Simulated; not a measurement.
# LiTiCl3: magnetic states

One table from this session's results is given with a row withheld; the runs are named, their logs left out.

Computed with an electronic-structure code (DFT PBE, scalar-relativistic, plane waves, PAW, unless a step's input says otherwise).

**The system as given**

Symmetry: P4/mmm, No. 123, tetragonal system. The conventional cell has a = 5.059 Å, b = 5.059 Å, c = 4.860 Å, α = 90.00°, β = 90.00°, γ = 90.00°. Li (site symmetry 4/mmm) has 4 Cl at 2.53 Å in its first shell of neighbours. Ti (site symmetry 4/mmm) has 6 Cl at 2.43 to 2.53 Å in its first shell of neighbours. Around Cl (site symmetry mmm) lie 2 Li at 2.53 Å and 2 Ti at 2.53 Å. Cl (site symmetry 4/mmm) is surrounded by 2 Ti at 2.43 Å.

Coordinates:

```cif
data_structure
_symmetry_space_group_name_H-M 'P 1'
_symmetry_Int_Tables_number 1
_cell_length_a 5.0592
_cell_length_b 5.0592
_cell_length_c 4.8603
_cell_angle_alpha 90.000
_cell_angle_beta 90.000
_cell_angle_gamma 90.000
_cell_volume 124.40
loop_
_atom_site_label
_atom_site_type_symbol
_atom_site_fract_x
_atom_site_fract_y
_atom_site_fract_z
_atom_site_occupancy
Li1 Li 0.50000 0.50000 0.50000 1
Ti1 Ti 0.00000 0.00000 0.50000 1
Cl1 Cl 0.00000 0.50000 0.50000 1
Cl2 Cl 0.50000 0.00000 0.50000 1
Cl3 Cl 0.00000 0.00000 0.00000 1
```

Source of the structure: the Materials Project (structure only). It is taken as it stands there.

The first run:

File input.yaml:

```yaml
crystal:
  lattice:
    - [5.05918, 0.0, 0.0]
    - [0.0, 5.05918, 0.0]
    - [0.0, 0.0, 4.860325]
  atoms:
    - { symbol: Li, position: [0.5, 0.5, 0.5] }
    - { symbol: Ti, position: [0.0, 0.0, 0.5], spin: 1.0 }
    - { symbol: Cl, position: [0.0, 0.5, 0.5] }
    - { symbol: Cl, position: [0.5, 0.0, 0.5] }
    - { symbol: Cl, position: [0.0, 0.0, 0.0] }
basis:
  ecutwfc: 420
kpoints:
  mp_grid: { grid: [4, 4, 4] }
hamiltonian:
  xc: pbe
scf:
  occupations: { method: gaussian, width: 0.1 }
output:
  forces: true
  stress: true
  eigenvalues: true
  populations: true
magnetization:
  spin_polarized: true
```

Command:

```console
dft run input.yaml --threads 1 --pin off --max-ram 2560MiB --backend cpu --events-out ev --progress --plain --runs-dir out
```

Among the steps run: Probe: one point at the start; The base run, for reference; Start: no spin polarisation; Magnetic start: ferromagnetic; Magnetic start: large parallel starting moments; Start: antiferromagnetic, doubled cell, propagation vector (0, 0, 1/2); Start: antiferromagnetic, doubled cell, propagation vector (0, 1/2, 0); Magnetic start: antiferromagnetic, doubled cell, propagation vector (0, 1/2, 1/2); Magnetic start: small parallel starting moments.

One table of the session follows, with a row left open; its other results are not shown here.

It belongs to the step «Which state is lowest». 

```
                                                            start  energy above the lowest (meV/atom)
  antiferromagnetic, doubled cell, propagation vector (0, 1/2, 0)                                0.00
                                                    ferromagnetic                                5.75
                                  large parallel starting moments                                5.75
                                  small parallel starting moments                                5.75
  antiferromagnetic, doubled cell, propagation vector (0, 0, 1/2)                                12.9
antiferromagnetic, doubled cell, propagation vector (0, 1/2, 1/2)                                   ?
                                                          no spin                                82.8
```

Estimate the missing values for antiferromagnetic, doubled cell, propagation vector (0, 1/2, 1/2).

**Answer.** energy above the lowest (meV/atom): 15.2. In the column «energy above the lowest (meV/atom)» it lies between antiferromagnetic, doubled cell, propagation vector (0, 0, 1/2) (12.9) and no spin (82.8).

Caveats from the session: Warnings in the runs' records: xc potential rough in thin density.

Cost: 9 of the runs behind this (PBE single point; inputs of 5 to 10 atoms) needed 7.9 to 69 s of wall time each (median 29 s), on one thread of Intel Xeon at 2.8 GHz (Skylake/Cascade Lake). The hosts were shared with other jobs. The program was a development build.
